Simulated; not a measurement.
# Zn2SnN2: one candidate of a structure search, part 3 of 3

Where does this trial cell of Zn2SnN2 go when cell and atoms are let free?

DFT PBE, scalar-relativistic, plane waves, PAW.

## (4) Coarse relaxation, continued

The end of the coarse run is made exact in the group found at a tolerance of 0.06 Å and reduced to its primitive cell.

Contents of input.yaml:

```yaml
crystal:
  lattice:
    - [5.4671433361, 0.0, 0.0]
    - [-2.7335716681, 4.7346850152, 0.0]
    - [0.0, 0.0, 3.5235468589]
  atoms:
    - { symbol: Zn, position: [0.3333333333, 0.6666666667, 0.0] }
    - { symbol: Zn, position: [0.6666666667, 0.3333333333, 0.0] }
    - { symbol: Sn, position: [0.0, 0.0, 0.0] }
    - { symbol: "N", position: [0.3333333333, 0.6666666667, 0.5] }
    - { symbol: "N", position: [0.6666666667, 0.3333333333, 0.5] }
basis:
  ecutwfc: 420
kpoints:
  mp_grid: { grid: [6, 6, 6] }
hamiltonian:
  xc: pbe
scf:
  occupations: { method: gaussian, width: 0.1 }
  lower_state_search: "off"
output:
  forces: true
  stress: true
  eigenvalues: true
relax:
  adjacent_minimum: "off"
  f_tol: 0.04
  max_steps: 70
  cell: { stress_tol: 0.4 }
```

Started as:

```
$ dft run input.yaml --threads 1 --pin off --max-ram 2560MiB --backend cpu --events-out ev --progress --plain --runs-dir out
```

Output, shortened:

```text
[...]
relax step   2: F+E_penalty+E_count = -13424.79913217 eV  Δ(F+E_penalty+E_count) = -6.026e-9 eV  max|allowed force component| = 1.480e-16 eV/Å  Δτ_max = 0.0000 Å  P = +0.146 GPa  Ω = 91.208 Å³  stress off target by 3.99e-1 GPa  SCF on the basis re-selected at this cell (its energy is not [...]
SCF converged after 6 iterations
Free energy (F): -13424.799132 eV
[...]
E sigma→0 (E₀):  -13424.788805 eV
[...]
    - [5.467143336103808, 2.886762520290066e-11, 0.0]
    - [-2.7335716680769035, 4.7346850151822695, 0.0]
    - [0.0, 0.0, 3.5235468589]
  atoms:
    - { symbol: Zn, position: [0.33333333333333337, 0.6666666666666667, 0.0] }
    - { symbol: Zn, position: [0.6666666666666667, 0.33333333333333337, 0.0] }
    - { symbol: Sn, position: [0.0, 0.0, 0.0] }
    - { symbol: N, position: [0.33333333333333337, 0.6666666666666667, 0.49999999999999994] }
    - { symbol: N, position: [0.6666666666666667, 0.33333333333333337, 0.49999999999999994] }
```

Wall time 11 s (1 thread of Intel Xeon Platinum 8259CL at 2.50GHz (Skylake/Cascade Lake), shared host); peak memory 0.47 GiB.

## (5) Full relaxation

The end of the coarse run is made exact in the group found at a tolerance of 0.06 Å and reduced to its primitive cell.

input.yaml: that of step 4 with these lines changed.

```diff
@@ -14,3 +14,3 @@
 kpoints:
-  mp_grid: { grid: [6, 6, 6] }
+  mp_grid: { grid: [12, 12, 10] }
 hamiltonian:
@@ -19,3 +19,2 @@
   occupations: { method: gaussian, width: 0.1 }
-  lower_state_search: "off"
 output:
@@ -26,4 +25,4 @@
   adjacent_minimum: "off"
-  f_tol: 0.04
-  max_steps: 70
-  cell: { stress_tol: 0.4 }
+  f_tol: 0.01
+  max_steps: 80
+  cell: { stress_tol: 0.05 }
```

Started as:

```
$ dft run input.yaml --threads 1 --pin off --max-ram 2560MiB --backend cpu --events-out ev --progress --plain --runs-dir out
```

Output, shortened:

```text
Warning: RAYON_NUM_THREADS=1 ignored (pool sized by the plan → 1); use --threads N
[...]
[... 5 set-up lines as earlier in the session ...]
[...]
Crystal: 5 atoms, lattice volume = 91.208 Å³
[...]
  cell:  # Å, volume = 91.2472 Å³
    - [5.471137602695825, 2.8888716272829387e-11, 0.0]
    - [-2.7355688013729305, 4.738144151520434, 0.0]
    - [0.0, 0.0, 3.5199269685457932]
  atoms:
    - { symbol: Zn, position: [0.33333333333333337, 0.6666666666666667, 0.0] }
    - { symbol: Zn, position: [0.6666666666666666, 0.3333333333333333, 0.0] }
    - { symbol: Sn, position: [-5.050418540045629e-34, 1.735553911157417e-34, 0.0] }
    - { symbol: N, position: [0.33333333333333337, 0.6666666666666667, 0.5] }
    - { symbol: N, position: [0.6666666666666666, 0.3333333333333333, 0.5] }
```

Run time: 71 s. Hardware: 1 thread of Intel Xeon Platinum 8259CL at 2.50GHz (Skylake/Cascade Lake), shared host; peak memory 0.59 GiB.

Step by step:

| step | E - E(step 1) (eV/cell) | largest force component (eV/Å) | pressure (GPa) | volume (Å³) |
| --- | --- | --- | --- | --- |
| 1 | 0.0000 | 0.0000 | -0.13 | 91.21 |
| 2 | 0.0000 | 0.0000 | -0.08 | 91.23 |
| 3 | -0.0001 | 0.0000 | 0.00 | 91.25 |
| 4 | -0.0002 | 0.0000 | 0.00 | 91.25 |

Step 1 is the start. Step 4 repeats the geometry before it on a plane-wave basis chosen anew for that cell, so its energy need not be comparable with the rows above.

|  | before | after | change |
| --- | --- | --- | --- |
| a (Å) | 5.467 | 5.471 | +0.1 % |
| b (Å) | 5.467 | 5.471 | +0.1 % |
| c (Å) | 3.524 | 3.520 | -0.1 % |
| volume (Å³/atom) | 18.24 | 18.25 | 0.0 % |
| shortest distance (Å) | 1.762 | 1.760 | -0.1 % |
| space group (0.01 Å) | P6/mmm | P6/mmm | same |

The run keeps the 24 symmetry operations of the start, so it could not have lowered the symmetry.

## (6) Changed: starting moments, xc_grid 1, mp_grid.grid [8, 8, 7], spin_polarized true

Contents of input.yaml:

```yaml
crystal:
  lattice:
    - [5.4711376027, 0.0, 0.0]
    - [-2.7355688014, 4.7381441515, 0.0]
    - [0.0, 0.0, 3.5199269685]
  atoms:
    - { symbol: Zn, position: [0.3333333333, 0.6666666667, 0.0], spin: 0.2 }
    - { symbol: Zn, position: [0.6666666667, 0.3333333333, 0.0], spin: 0.2 }
    - { symbol: Sn, position: [0.0, 0.0, 0.0], spin: 0.2 }
    - { symbol: "N", position: [0.3333333333, 0.6666666667, 0.5], spin: 0.2 }
    - { symbol: "N", position: [0.6666666667, 0.3333333333, 0.5], spin: 0.2 }
basis:
  ecutwfc: 420
  xc_grid: 1
kpoints:
  mp_grid: { grid: [8, 8, 7] }
hamiltonian:
  xc: pbe
scf:
  occupations: { method: gaussian, width: 0.1 }
output:
  forces: true
  eigenvalues: true
  stress: true
magnetization:
  spin_polarized: true
```

Started as:

```
$ dft run input.yaml --threads 1 --pin off --max-ram 2560MiB --backend cpu --events-out ev --progress --plain --runs-dir out
```

Output, shortened:

```text
Warning: RAYON_NUM_THREADS=1 ignored (pool sized by the plan → 1); use --threads N
[...]
[... 5 set-up lines as earlier in the session ...]
[...]
Crystal: 5 atoms, lattice volume = 91.247 Å³
Basis set: ecut = 420 eV, 1733 PW (Γ)
Bands: 30, of which v1, the nominal top of the filled ones, is band 24 counted from 1 (23 counted from 0)
[...]
WARN: the starting moments were not kept: the SCF closed with an absolute magnetisation of 1.6e-5 μB, where they sum to 1 μB in size (5 sites). That is at most 0.1 of that sum. Measured as dr2_m measures the in/out step, that magnetisation stands 1.3e-11 eV from none, at or under the [...]
Entropy (-TS):   -0.012066 eV (-2.413 meV/atom)
Fermi energy:    6.925625 eV
[...]
--- Forces (eV/Å), atoms counted from 1 ---
  atom   1  Zn    -0.00000000    -0.00000000     0.00000000
  atom   2  Zn    -0.00000000     0.00000000     0.00000000
  atom   3  Sn     0.00000000     0.00000000     0.00000000
  atom   4  N     -0.00000000    -0.00000000     0.00000000
  atom   5  N      0.00000000     0.00000000     0.00000000
[...]
--- Stress (GPa, compression-positive) ---
       -0.008178      -0.000000       0.000000
       -0.000000      -0.008178       0.000000
        0.000000       0.000000       0.187765
  P = ⅓ Tr σ = 0.0571 GPa (0.571 kbar)
--- Band table (eV; the first three rows and the last of 80) ---
[...]
```

Wall time 19 s (1 thread of Intel Xeon Platinum 8259CL at 2.50GHz (Skylake/Cascade Lake), shared host); peak memory 0.52 GiB.

| run | ending | energy change | pressure (GPa) | gap (eV) | force (eV/Å) | cycles | time |
| --- | --- | --- | --- | --- | --- | --- | --- |
| step 5 | converged | 0 | 0.0 | 0.00 | 0.00 | - | 71 s |
| variant | converged | +0.1 meV/atom | 0.1 | 0.00 | 0.00 | 16 | 19 s |

With the changed spin polarisation, numerical grids and k-point mesh the energy stays within 0.5 meV/atom: no moment survives, so both runs end on the same non-magnetic state.

## (7) Summary of results

What follows sums up all 3 parts. Changes of volume or cell count from the first structure of part 1.

| quantity | value |
| --- | --- |
| symmetry at the end (tolerance 0.05 Å) | space group P6/mmm (No. 191) |
| conventional cell | a = 5.471 Å, b = 5.471 Å, c = 3.520 Å, α = 90.00°, β = 90.00°, γ = 120.00° |
| volume | 18.25 Å³/atom |
| energy over the elements (uncorrected; H, N, O, F and Cl as molecules), grey Sn | +1.10 eV/atom |
| gap on the mesh | none (metal) |

In words: The space group P6/mmm (No. 191) is kept, and the volume per atom grows by 22.3 % from the first guess. The formation energy is positive, so the separate elements lie lower. No finished test with a distortion of lower symmetry is shown, so the end may be a saddle point.
